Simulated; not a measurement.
# Hf3Al2Ga3: a short molecular-dynamics run

A trajectory of Hf3Al2Ga3, a partly substituted structure with 16 atoms that was not relaxed first: 30 steps of 0.5 fs under a Nosé-Hoover thermostat at 2000 K.

All numbers below are computed with an electronic-structure code (DFT PBE, plane waves, PAW, scalar-relativistic, no spin polarisation).

### Step 1. Starting point

The cell holds 16 atoms (Al4Ga6Hf6): a = 7.424 Å, b = 7.672 Å, c = 5.393 Å, α = 87.75°, β = 89.02°, γ = 59.17°.

As a file:

```cif
data_structure
_symmetry_space_group_name_H-M 'P 1'
_symmetry_Int_Tables_number 1
_cell_length_a 7.4236
_cell_length_b 7.6722
_cell_length_c 5.3928
_cell_angle_alpha 87.751
_cell_angle_beta 89.019
_cell_angle_gamma 59.170
_cell_volume 263.54
loop_
_atom_site_label
_atom_site_type_symbol
_atom_site_fract_x
_atom_site_fract_y
_atom_site_fract_z
_atom_site_occupancy
Al1 Al 0.31119 0.35803 0.99381 1
Al2 Al 0.66995 0.67439 0.51038 1
Al3 Al 0.66374 0.64103 0.01603 1
Al4 Al 0.34641 0.32708 0.51281 1
Hf1 Hf 0.24027 0.76030 0.27692 1
Hf2 Hf 0.22419 0.98985 0.74362 1
Hf3 Hf 0.98253 0.24826 0.25331 1
Hf4 Hf 0.76925 0.25430 0.76670 1
Hf5 Hf 0.74565 0.00482 0.26433 1
Hf6 Hf 0.01890 0.74323 0.75103 1
Ga1 Ga 0.62309 0.38874 0.27452 1
Ga2 Ga 0.61634 0.99671 0.74241 1
Ga3 Ga 0.98364 0.62975 0.25195 1
Ga4 Ga 0.39991 0.60424 0.76701 1
Ga5 Ga 0.38669 0.98857 0.24958 1
Ga6 Ga 0.00575 0.39130 0.73796 1
```

### Step 2. The run

input.yaml

```yaml
crystal:
  lattice:
    - [3.602896, 6.49034, 0.064017]
    - [-3.851355, 6.633788, 0.151826]
    - [-0.060705, 0.086151, 5.391743]
  atoms:
    - { symbol: Al, position: [0.31119, 0.358029, 0.993814] }
    - { symbol: Al, position: [0.669953, 0.674394, 0.510384] }
    - { symbol: Al, position: [0.663736, 0.641029, 0.016029] }
    - { symbol: Al, position: [0.346407, 0.327084, 0.512811] }
    - { symbol: Hf, position: [0.240272, 0.760301, 0.276917] }
    - { symbol: Hf, position: [0.224187, 0.989846, 0.74362] }
    - { symbol: Hf, position: [0.982529, 0.248256, 0.253313] }
    - { symbol: Hf, position: [0.769254, 0.254299, 0.766699] }
    - { symbol: Hf, position: [0.74565, 0.004816, 0.26433] }
    - { symbol: Hf, position: [0.018897, 0.743228, 0.751032] }
    - { symbol: Ga, position: [0.623094, 0.388743, 0.274515] }
    - { symbol: Ga, position: [0.616336, 0.996708, 0.742408] }
    - { symbol: Ga, position: [0.983635, 0.629747, 0.251953] }
    - { symbol: Ga, position: [0.399907, 0.604236, 0.767009] }
    - { symbol: Ga, position: [0.386689, 0.988566, 0.249578] }
    - { symbol: Ga, position: [0.005754, 0.391301, 0.737962] }
kpoints:
  mp_grid: { grid: [3, 2, 3] }
magnetization:
  spin_polarized: false
scf:
  occupations: { method: cold, width: 0.15 }
hamiltonian:
  pseudopotentials: { kind: paw }
  xc: pbe
basis:
  ecutwfc: 420
md:
  timestep: 0.5
  n_steps: 30
  ensemble: nvt_nose_hoover
  temperature: 2000.0
  initial_velocities: maxwell_boltzmann
  seed: 889551
```

Command:

```console
$ dft run input.yaml --threads 2 --pin off --max-ram 2560MiB --backend cpu --events-out ev --progress --plain --runs-dir out
```

The program printed:

```text
Warning: md: disabling space-group detection — thermal motion breaks the input geometry's symmetry, so no spatial operation reduces the k-mesh or symmetrises the density; time reversal is kept, so that k and −k are solved as one point where they differ and the mesh holds both, and exact exchange and, on two spinor components, a DFT+U term hold to it where the run has them: on two components no moment then forms, and a state that bears one, which a typed moment (crystal.atoms[].spin; refused beside efield: under a hybrid functional) reaches, can lie lower, under hf by electronvolts; crystal.symmetry.detect: false (a key that needs symmetry detection or time reversal refuses this as the deck is read) with time_reversal: false beside it drops time reversal too
Warning: RAYON_NUM_THREADS=2 ignored (pool sized by the plan → 2); use --threads N
Engine: dft, aarch64-unknown-linux-gnu
Pseudopotentials: kind: paw
Pseudopotential: Al, paw, valence charge 3, recommended cutoff 420 eV (normal), Al.paw
Pseudopotential: Hf, paw, valence charge 26, recommended cutoff 420 eV (normal), Hf.paw
Pseudopotential: Ga, paw, valence charge 13, recommended cutoff 420 eV (normal), Ga.paw
Functional definition: PBE
  parameter kappa = 0.804
  parameter beta = 0.06672455060314922
  exchange = pbe_x(kappa = kappa, mu = beta*pi^2/3)
  correlation = pbe_c(beta = beta)
Crystal: 16 atoms, lattice volume = 263.540 Å³
Basis set: ecut = 420 eV, 5151 PW (Γ), exchange–correlation on 100×108×80 points (8 copies of the dense FFT grid, shifted against one another)
Bands: 148, of which v1, the nominal top of the filled ones, is band 123 counted from 1 (122 counted from 0)
Symmetry: 1 space group operations
k-points: 10 of 18 (time reversal used)
Non-local potential: Al, projectors of the file, l = 0: 2, l = 1: 2, l = 2: 1
Non-local potential: Hf, projectors of the file, l = 0: 3, l = 1: 2, l = 2: 2, l = 3: 3
Non-local potential: Ga, projectors of the file, l = 0: 2, l = 1: 2, l = 2: 3, l = 3: 1
PAW form: soft (Blöchl's): semilocal exchange-correlation on the pseudo side does not see the compensation charge
PAW one-centre angular grid: Al, 110 points (default); XC on 64 Gauss nodes
PAW one-centre angular grid: Hf, 590 points (default); XC on 64 Gauss nodes
PAW one-centre angular grid: Ga, 590 points (default); XC on 64 Gauss nodes
Initial density: superposition of atomic densities (neutral atoms: chi_scale 0, normalization atom), corrected by the library's trained network
Initial wavefunctions: pseudopotential atomic-orbital guess
Functional: x = pbe(κ = 0.804, μ = 0.2195149727645171), c = pbe(β = 0.06672455060314922)
SCF iter   1: F=—  HF=-119177.131422 eV  |F-HF|=—  |Δ(HF+E_count)|=         —  Δρ=4.33e-3  dr2=6.39e-2  ethr=1.77e-3  ⟨swp⟩=5.3  Hψ=4899  notcnv=0  defer=5
preconditioner: auto → Kerker (q_TF=auto, 2.697 Å⁻¹)  [metal: Δε(μ)=0.043 eV  Ē_g=16.389 eV  σ=0.150 eV  W_gap=0.20  n_scr=82 (ndim 8)  ℏωp=35.0 eV  f_vac=0.000  D(μ)=9.28/eV (n_scr^D=66)]
SCF iter   2: F=—  HF=-119177.124874 eV  |F-HF|=—  |Δ(HF+E_count)|=   6.55e-3  S|Δr|=    0.00e0  Δρ=2.62e-3  dr2=2.04e-2  ethr=2.60e-5  ⟨swp⟩=2.0  Hψ=1901  notcnv=0  defer=5
SCF iter   3: F=—  HF=-119177.122036 eV  |F-HF|=—  |Δ(HF+E_count)|=   2.84e-3  S|Δr|=    0.00e0  Δρ=6.73e-4  dr2=1.63e-3  ethr=8.29e-6  ⟨swp⟩=2.0  Hψ=1942  notcnv=0  defer=5
SCF iter   4: F=—  HF=-119177.121005 eV  |F-HF|=—  |Δ(HF+E_count)|=   1.03e-3  S|Δr|=    0.00e0  Δρ=3.34e-4  dr2=4.61e-4  ethr=6.63e-7  ⟨swp⟩=2.0  Hψ=2547  notcnv=0  defer=5
SCF iter   5: F=—  HF=-119177.120897 eV  |F-HF|=—  |Δ(HF+E_count)|=   1.08e-4  S|Δr|=    0.00e0  Δρ=1.16e-4  dr2=4.12e-5  ethr=1.87e-7  ⟨swp⟩=2.0  Hψ=1942  notcnv=0  defer=5
SCF iter   6: F=—  HF=-119177.120876 eV  |F-HF|=—  |Δ(HF+E_count)|=   2.12e-5  S|Δr|=    0.00e0  Δρ=4.77e-5  dr2=6.05e-6  ethr=1.67e-8  ⟨swp⟩=2.0  Hψ=2310  notcnv=0  defer=5
SCF iter   7: F=—  HF=-119177.120764 eV  |F-HF|=—  |Δ(HF+E_count)|=   1.12e-4  S|Δr|=    0.00e0  Δρ=2.24e-5  dr2=1.24e-6  ethr=2.46e-9  ⟨swp⟩=2.0  Hψ=2542  notcnv=0  defer=5
SCF iter   8: F=—  HF=-119177.120764 eV  |F-HF|=—  |Δ(HF+E_count)|=   3.62e-8  S|Δr|=    0.00e0  Δρ=5.35e-6  dr2=8.79e-8  ethr=5.04e-10  ⟨swp⟩=2.0  Hψ=2552  notcnv=0  defer=5
SCF iter   9: F=—  HF=-119177.120764 eV  |F-HF|=—  |Δ(HF+E_count)|=   1.30e-8  S|Δr|=    0.00e0  Δρ=3.18e-6  dr2=3.58e-8  ethr=6.50e-12  ⟨swp⟩=5.9  Hψ=6326  notcnv=0
SCF iter  10: F=-119177.120764 eV  HF=-119177.120764 eV  |F-HF|=6.39e-9  |Δ(HF+E_count)|=   2.51e-8  S|Δr|=    0.00e0  Δρ=1.47e-6  dr2=6.66e-9  ethr=6.50e-12  ⟨swp⟩=5.3  Hψ=5815  notcnv=0
SCF 1 converged in 10 iterations: F = -119177.120764 eV  dr2 = 6.66e-9
md step     0: t =     0.00 fs  T =  2000.0 K  F+E_penalty+E_count = -119177.12076398 eV  E_kin = 3.877800 eV  conserved = -119173.24296402 eV  (10 SCF iters)
Initial density: handed on by an earlier stage of this run
Initial wavefunctions: those handed on with the density
iter 1 solved again at ethr=5.11e-7 eV; its pass at ethr=3.10e-3 eV (dr2=1.26e-3 eV) is discarded
SCF iter   1: F=—  HF=-119177.108303 eV  |F-HF|=—  |Δ(HF+E_count)|=         —  Δρ=4.31e-4  dr2=1.20e-3  ethr=5.11e-7  ⟨swp⟩=2.0  Hψ=6770  notcnv=0
preconditioner: auto → Kerker (q_TF=auto, 2.697 Å⁻¹)  [metal: Δε(μ)=0.038 eV  Ē_g=16.378 eV  σ=0.150 eV  W_gap=0.17  n_scr=82 (ndim 8)  ℏωp=35.0 eV  f_vac=0.000  D(μ)=9.53/eV (n_scr^D=76)]
SCF iter   2: F=—  HF=-119177.108153 eV  |F-HF|=—  |Δ(HF+E_count)|=   1.50e-4  S|Δr|=    0.00e0  Δρ=2.61e-4  dr2=4.36e-4  ethr=4.86e-7  ⟨swp⟩=1.0  Hψ=1480  notcnv=0
SCF iter   3: F=—  HF=-119177.108059 eV  |F-HF|=—  |Δ(HF+E_count)|=   9.46e-5  S|Δr|=    0.00e0  Δρ=5.89e-5  dr2=2.44e-5  ethr=1.77e-7  ⟨swp⟩=2.0  Hψ=2200  notcnv=0
SCF iter   4: F=—  HF=-119177.108018 eV  |F-HF|=—  |Δ(HF+E_count)|=   4.04e-5  S|Δr|=    0.00e0  Δρ=3.77e-5  dr2=7.62e-6  ethr=9.94e-9  ⟨swp⟩=2.0  Hψ=2713  notcnv=0
SCF iter   5: F=—  HF=-119177.107900 eV  |F-HF|=—  |Δ(HF+E_count)|=   1.19e-4  S|Δr|=    0.00e0  Δρ=1.14e-5  dr2=6.36e-7  ethr=3.10e-9  ⟨swp⟩=2.0  Hψ=2173  notcnv=0
SCF iter   6: F=—  HF=-119177.107900 eV  |F-HF|=—  |Δ(HF+E_count)|=   1.35e-7  S|Δr|=    0.00e0  Δρ=4.58e-6  dr2=5.92e-8  ethr=2.59e-10  ⟨swp⟩=2.0  Hψ=2713  notcnv=0
SCF iter   7: F=-119177.107900 eV  HF=-119177.107900 eV  |F-HF|=1.06e-8  |Δ(HF+E_count)|=   4.48e-8  S|Δr|=    0.00e0  Δρ=2.11e-6  dr2=1.17e-8  ethr=6.50e-12  ⟨swp⟩=5.7  Hψ=6042  notcnv=0
```

### Step 3. More of the same log

Output, continued:

```text
SCF 2 converged in 7 iterations: F = -119177.107900 eV  dr2 = 1.17e-8
md step     1: t =     0.50 fs  T =  1993.4 K  F+E_penalty+E_count = -119177.10789951 eV  E_kin = 3.864936 eV  conserved = -119173.24296337 eV  (7 SCF iters)
iter 1 solved again at ethr=5.10e-7 eV; its pass at ethr=3.10e-3 eV (dr2=1.25e-3 eV) is discarded
SCF iter   1: F=—  HF=-119177.094627 eV  |F-HF|=—  |Δ(HF+E_count)|=         —  Δρ=4.31e-4  dr2=1.19e-3  ethr=5.10e-7  ⟨swp⟩=2.0  Hψ=6573  notcnv=0
preconditioner: auto → Kerker (q_TF=auto, 2.697 Å⁻¹)  [metal: Δε(μ)=0.040 eV  Ē_g=16.378 eV  σ=0.150 eV  W_gap=0.19  n_scr=82 (ndim 8)  ℏωp=35.0 eV  f_vac=0.000  D(μ)=9.45/eV (n_scr^D=70)]
SCF iter   2: F=—  HF=-119177.094482 eV  |F-HF|=—  |Δ(HF+E_count)|=   1.45e-4  S|Δr|=    0.00e0  Δρ=2.59e-4  dr2=4.30e-4  ethr=4.85e-7  ⟨swp⟩=1.0  Hψ=1480  notcnv=0
SCF iter   3: F=—  HF=-119177.094394 eV  |F-HF|=—  |Δ(HF+E_count)|=   8.75e-5  S|Δr|=    0.00e0  Δρ=6.10e-5  dr2=2.72e-5  ethr=1.75e-7  ⟨swp⟩=2.0  Hψ=2202  notcnv=0
SCF iter   4: F=—  HF=-119177.094354 eV  |F-HF|=—  |Δ(HF+E_count)|=   4.05e-5  S|Δr|=    0.00e0  Δρ=3.75e-5  dr2=7.78e-6  ethr=1.11e-8  ⟨swp⟩=2.0  Hψ=2713  notcnv=0
SCF iter   5: F=—  HF=-119177.094233 eV  |F-HF|=—  |Δ(HF+E_count)|=   1.21e-4  S|Δr|=    0.00e0  Δρ=1.13e-5  dr2=5.59e-7  ethr=3.16e-9  ⟨swp⟩=2.0  Hψ=2173  notcnv=0
SCF iter   6: F=—  HF=-119177.094233 eV  |F-HF|=—  |Δ(HF+E_count)|=   1.07e-7  S|Δr|=    0.00e0  Δρ=4.51e-6  dr2=5.77e-8  ethr=2.27e-10  ⟨swp⟩=2.0  Hψ=2713  notcnv=0
SCF iter   7: F=-119177.094233 eV  HF=-119177.094233 eV  |F-HF|=1.27e-8  |Δ(HF+E_count)|=   4.20e-8  S|Δr|=    0.00e0  Δρ=2.12e-6  dr2=1.35e-8  ethr=6.50e-12  ⟨swp⟩=5.7  Hψ=6024  notcnv=0
SCF 3 converged in 7 iterations: F = -119177.094233 eV  dr2 = 1.35e-8
md step     2: t =     1.00 fs  T =  1986.3 K  F+E_penalty+E_count = -119177.09423279 eV  E_kin = 3.851271 eV  conserved = -119173.24296228 eV  (7 SCF iters)
[... from here on, the SCF cycles and remarks between the steps are left out ...]
md step     3: t =     1.50 fs  T =  1978.9 K  F+E_penalty+E_count = -119177.07977324 eV  E_kin = 3.836815 eV  conserved = -119173.24296120 eV  (7 SCF iters)
md step     4: t =     2.00 fs  T =  1971.0 K  F+E_penalty+E_count = -119177.06453229 eV  E_kin = 3.821579 eV  conserved = -119173.24296025 eV  (7 SCF iters)
md step     5: t =     2.50 fs  T =  1962.8 K  F+E_penalty+E_count = -119177.04852348 eV  E_kin = 3.805578 eV  conserved = -119173.24295925 eV  (2 SCF iters)
md step     6: t =     3.00 fs  T =  1954.1 K  F+E_penalty+E_count = -119177.03176256 eV  E_kin = 3.788828 eV  conserved = -119173.24295825 eV  (2 SCF iters)
md step     7: t =     3.50 fs  T =  1945.1 K  F+E_penalty+E_count = -119177.01426759 eV  E_kin = 3.771349 eV  conserved = -119173.24295723 eV  (2 SCF iters)
md step     8: t =     4.00 fs  T =  1935.7 K  F+E_penalty+E_count = -119176.99605915 eV  E_kin = 3.753161 eV  conserved = -119173.24295609 eV  (2 SCF iters)
md step     9: t =     4.50 fs  T =  1926.0 K  F+E_penalty+E_count = -119176.97716043 eV  E_kin = 3.734290 eV  conserved = -119173.24295474 eV  (2 SCF iters)
md step    10: t =     5.00 fs  T =  1915.9 K  F+E_penalty+E_count = -119176.95759748 eV  E_kin = 3.714761 eV  conserved = -119173.24295305 eV  (7 SCF iters)
md step    11: t =     5.50 fs  T =  1905.5 K  F+E_penalty+E_count = -119176.93739930 eV  E_kin = 3.694605 eV  conserved = -119173.24295102 eV  (3 SCF iters)
md step    12: t =     6.00 fs  T =  1894.8 K  F+E_penalty+E_count = -119176.91659813 eV  E_kin = 3.673854 eV  conserved = -119173.24294891 eV  (2 SCF iters)
md step    13: t =     6.50 fs  T =  1883.8 K  F+E_penalty+E_count = -119176.89522957 eV  E_kin = 3.652546 eV  conserved = -119173.24294678 eV  (2 SCF iters)
md step    14: t =     7.00 fs  T =  1872.6 K  F+E_penalty+E_count = -119176.87333276 eV  E_kin = 3.630719 eV  conserved = -119173.24294443 eV  (3 SCF iters)
md step    15: t =     7.50 fs  T =  1861.1 K  F+E_penalty+E_count = -119176.85095055 eV  E_kin = 3.608419 eV  conserved = -119173.24294167 eV  (2 SCF iters)
md step    16: t =     8.00 fs  T =  1849.3 K  F+E_penalty+E_count = -119176.82812960 eV  E_kin = 3.585693 eV  conserved = -119173.24293866 eV  (3 SCF iters)
md step    17: t =     8.50 fs  T =  1837.4 K  F+E_penalty+E_count = -119176.80492048 eV  E_kin = 3.562591 eV  conserved = -119173.24293547 eV  (2 SCF iters)
md step    18: t =     9.00 fs  T =  1825.3 K  F+E_penalty+E_count = -119176.78137778 eV  E_kin = 3.539170 eV  conserved = -119173.24293207 eV  (3 SCF iters)
md step    19: t =     9.50 fs  T =  1813.1 K  F+E_penalty+E_count = -119176.75756008 eV  E_kin = 3.515488 eV  conserved = -119173.24292856 eV  (2 SCF iters)
md step    20: t =    10.00 fs  T =  1800.8 K  F+E_penalty+E_count = -119176.73352996 eV  E_kin = 3.491611 eV  conserved = -119173.24292464 eV  (7 SCF iters)
md step    21: t =    10.50 fs  T =  1788.4 K  F+E_penalty+E_count = -119176.70935389 eV  E_kin = 3.467604 eV  conserved = -119173.24292028 eV  (3 SCF iters)
md step    22: t =    11.00 fs  T =  1776.0 K  F+E_penalty+E_count = -119176.68510217 eV  E_kin = 3.443538 eV  conserved = -119173.24291594 eV  (2 SCF iters)
md step    23: t =    11.50 fs  T =  1763.6 K  F+E_penalty+E_count = -119176.66084863 eV  E_kin = 3.419489 eV  conserved = -119173.24291153 eV  (2 SCF iters)
md step    24: t =    12.00 fs  T =  1751.3 K  F+E_penalty+E_count = -119176.63667047 eV  E_kin = 3.395534 eV  conserved = -119173.24290672 eV  (2 SCF iters)
md step    25: t =    12.50 fs  T =  1739.0 K  F+E_penalty+E_count = -119176.61264787 eV  E_kin = 3.371755 eV  conserved = -119173.24290165 eV  (3 SCF iters)
md step    26: t =    13.00 fs  T =  1726.9 K  F+E_penalty+E_count = -119176.58886364 eV  E_kin = 3.348235 eV  conserved = -119173.24289650 eV  (2 SCF iters)
md step    27: t =    13.50 fs  T =  1714.9 K  F+E_penalty+E_count = -119176.56540276 eV  E_kin = 3.325060 eV  conserved = -119173.24289118 eV  (2 SCF iters)
md step    28: t =    14.00 fs  T =  1703.2 K  F+E_penalty+E_count = -119176.54235182 eV  E_kin = 3.302316 eV  conserved = -119173.24288575 eV  (3 SCF iters)
md step    29: t =    14.50 fs  T =  1691.7 K  F+E_penalty+E_count = -119176.51979850 eV  E_kin = 3.280093 eV  conserved = -119173.24288032 eV  (2 SCF iters)
iter 1 solved again at ethr=4.23e-7 eV; its pass at ethr=3.10e-3 eV (dr2=1.04e-3 eV) is discarded
SCF iter   1: F=—  HF=-119176.498180 eV  |F-HF|=—  |Δ(HF+E_count)|=         —  Δρ=4.19e-4  dr2=1.03e-3  ethr=4.23e-7  ⟨swp⟩=2.1  Hψ=6346  notcnv=0
preconditioner: auto → Kerker (q_TF=auto, 2.697 Å⁻¹)  [metal: Δε(μ)=0.060 eV  Ē_g=16.372 eV  σ=0.150 eV  W_gap=0.24  n_scr=82 (ndim 8)  ℏωp=35.0 eV  f_vac=0.000  D(μ)=9.88/eV (n_scr^D=82)]
SCF iter   2: F=—  HF=-119176.498042 eV  |F-HF|=—  |Δ(HF+E_count)|=   1.38e-4  S|Δr|=    0.00e0  Δρ=2.48e-4  dr2=3.52e-4  ethr=4.20e-7  ⟨swp⟩=1.0  Hψ=1480  notcnv=0
SCF iter   3: F=—  HF=-119176.497965 eV  |F-HF|=—  |Δ(HF+E_count)|=   7.66e-5  S|Δr|=    0.00e0  Δρ=5.77e-5  dr2=2.17e-5  ethr=1.43e-7  ⟨swp⟩=2.0  Hψ=2265  notcnv=0
SCF iter   4: F=—  HF=-119176.497953 eV  |F-HF|=—  |Δ(HF+E_count)|=   1.22e-5  S|Δr|=    0.00e0  Δρ=3.34e-5  dr2=5.68e-6  ethr=8.81e-9  ⟨swp⟩=2.0  Hψ=2715  notcnv=0
SCF iter   5: F=—  HF=-119176.497831 eV  |F-HF|=—  |Δ(HF+E_count)|=   1.22e-4  S|Δr|=    0.00e0  Δρ=1.00e-5  dr2=3.89e-7  ethr=2.31e-9  ⟨swp⟩=2.0  Hψ=2173  notcnv=0
SCF iter   6: F=—  HF=-119176.497831 eV  |F-HF|=—  |Δ(HF+E_count)|=   6.08e-8  S|Δr|=    0.00e0  Δρ=4.43e-6  dr2=5.62e-8  ethr=1.58e-10  ⟨swp⟩=2.0  Hψ=2713  notcnv=0
SCF iter   7: F=-119176.497831 eV  HF=-119176.497831 eV  |F-HF|=1.15e-8  |Δ(HF+E_count)|=   4.25e-8  S|Δr|=    0.00e0  Δρ=2.00e-6  dr2=1.41e-8  ethr=6.50e-12  ⟨swp⟩=5.5  Hψ=5957  notcnv=0
SCF 31 converged in 7 iterations: F = -119176.497831 eV  dr2 = 1.41e-8
md step    30: t =    15.00 fs  T =  1680.6 K  F+E_penalty+E_count = -119176.49783089 eV  E_kin = 3.258479 eV  conserved = -119173.24287445 eV  (7 SCF iters)
SCF converged after 7 iterations
Stability not checked: this state was not tested for a lower state beside it, because cold or Methfessel-Paxton smearing, or corrected tetrahedra, fill the levels in a way that the test cannot read (fill_not_monotonic; see scf.lower_state_search)
Free energy (F): -119176.497831 eV
Harris-Foulkes:  -119176.497831 eV  (|F-HF|=1.15e-8)
Internal energy: -119176.493668 eV  (E = F + TS)
E sigma→0 (E₀):  -119176.496443 eV
Entropy (-TS):   -0.004163 eV (-0.260 meV/atom)
Fermi energy:    16.628365 eV
Step filling:    the computed levels leave a gap of 0.0197 eV = 0.1 smearing widths at the electron count; against every level under it full and every level over it empty, smearing changes F+E_penalty+E_count by +1.188 meV and its σ→0 estimate by +2.576 meV
--- Per-component energies (eV) ---
  E_band       = 185.838073
  E_kinetic    = 3380.927707
  E_local      = -48006.490330  (includes V_loc(G=0)·N_el)
  E_nonlocal   = -4897.371280
  E_hartree    = 22854.762779
  E_xc         = -2402.087562
  E_vxc        = -2098.302994  (∫ρ·V_xc dr)
  E_paw        = -55342.783042  (= ΣΔE_a)
  E_vpaw       = 6097.551656  (= ΣTr[D̂ρ^β])
  E_aug_tail   = -0.000706  (compensation charges beyond the density's cutoff)
  E_ewald      = -34763.451233
  E_smearing   = -0.004163  (= −TS)
  E_closure    = -0.000000  (closes the sum)
  Σ components = -119176.497831   (vs F -119176.497831, Δ=0.00e0)
--- Forces (eV/Å), atoms counted from 1 ---
  atom   1  Al     0.92605718    -0.89332085     0.47073603
  atom   2  Al    -0.30914488    -0.78393560    -1.48269123
  atom   3  Al     0.10849681     1.67174878     2.65285171
  atom   4  Al    -0.97311120    -1.25209665     0.07910802
  atom   5  Hf     0.44357673     0.02420525    -1.18314641
  atom   6  Hf     0.23672787     1.15908533     0.40317335
  atom   7  Hf     1.92623715     2.84564183    -0.11038231
  atom   8  Hf     0.20875647    -1.27721586     0.43949725
  atom   9  Hf    -1.40660314     0.27384135    -0.19490235
  atom  10  Hf     0.88442125    -0.12757218     0.48170380
  atom  11  Ga    -2.96546312    -0.83112904    -0.64928595
  atom  12  Ga    -1.79224919    -1.94915522     0.47501292
  atom  13  Ga     2.41299359    -1.46478264    -0.25898118
  atom  14  Ga    -0.17751396    -1.21897852    -0.82874089
  atom  15  Ga    -0.05140393     1.94912306    -0.15230737
  atom  16  Ga     0.52820171     1.87444143    -0.14162950
  max |Σ_I F_I| component: 9.95e-5 eV/Å
--- MD trajectory: 30 steps, t = 0.0 → 15.0 fs ---
  final state: T = 1680.6 K   F+E_penalty+E_count = -119176.49783089 eV   E_kin = 3.258479 eV
  conserved energy: peak-to-peak 8.956e-5 eV (5.598e-6 eV/atom) over 15.0 fs
```

Run time: 8.6 min. Hardware: 2 threads of Arm Neoverse V1, shared host; peak memory 1.1 GiB.

### Step 4. The trajectory

One step in 3; energies are changes from step 0; msd is the mean square displacement from the start, the centre of mass held:

```csv
time (fs),T (K),potential energy change (meV/atom),conserved energy change (meV/atom),msd Al (Å²),msd Ga (Å²),msd Hf (Å²)
0.0,2000,0.0,0.00,0.000,0.000,0.000
1.5,1979,2.6,0.00,0.000,0.000,0.000
3.0,1954,5.6,0.00,0.002,0.001,0.000
4.5,1926,9.0,0.00,0.004,0.001,0.000
6.0,1895,12.8,0.00,0.007,0.002,0.001
7.5,1861,16.9,0.00,0.011,0.003,0.001
9.0,1825,21.2,0.00,0.016,0.005,0.002
10.5,1788,25.7,0.00,0.021,0.007,0.003
12.0,1751,30.3,0.00,0.026,0.009,0.003
13.5,1715,34.7,0.00,0.032,0.011,0.004
15.0,1681,38.9,0.01,0.038,0.013,0.005
```

time (fs), T (K) and a bar:
```
      0.0       2000 ##############################
      0.5       1993 #############################
      1.5       1979 ############################
      2.0       1971 ###########################
      2.5       1963 ###########################
      3.5       1945 #########################
      4.0       1936 ########################
      4.5       1926 #######################
      5.0       1916 ######################
      6.0       1895 ####################
      6.5       1884 ###################
      7.0       1873 ##################
      8.0       1849 ################
      8.5       1837 ###############
      9.0       1825 ##############
     10.0       1801 ###########
     10.5       1788 ##########
     11.0       1776 #########
     11.5       1764 ########
     12.5       1739 #####
     13.0       1727 ####
     13.5       1715 ###
     14.5       1692 #
     15.0       1681
```

Pair distribution over the second half of the run:

```csv
r (Å),g Hf–Ga
0.68,0.00
0.84,0.00
1.00,0.00
1.16,0.00
1.32,0.00
1.48,0.00
1.64,0.00
1.80,0.00
1.96,0.00
2.12,0.00
2.28,0.47
2.44,2.31
2.60,6.26
```

(Part 1 of 2 ends here.)
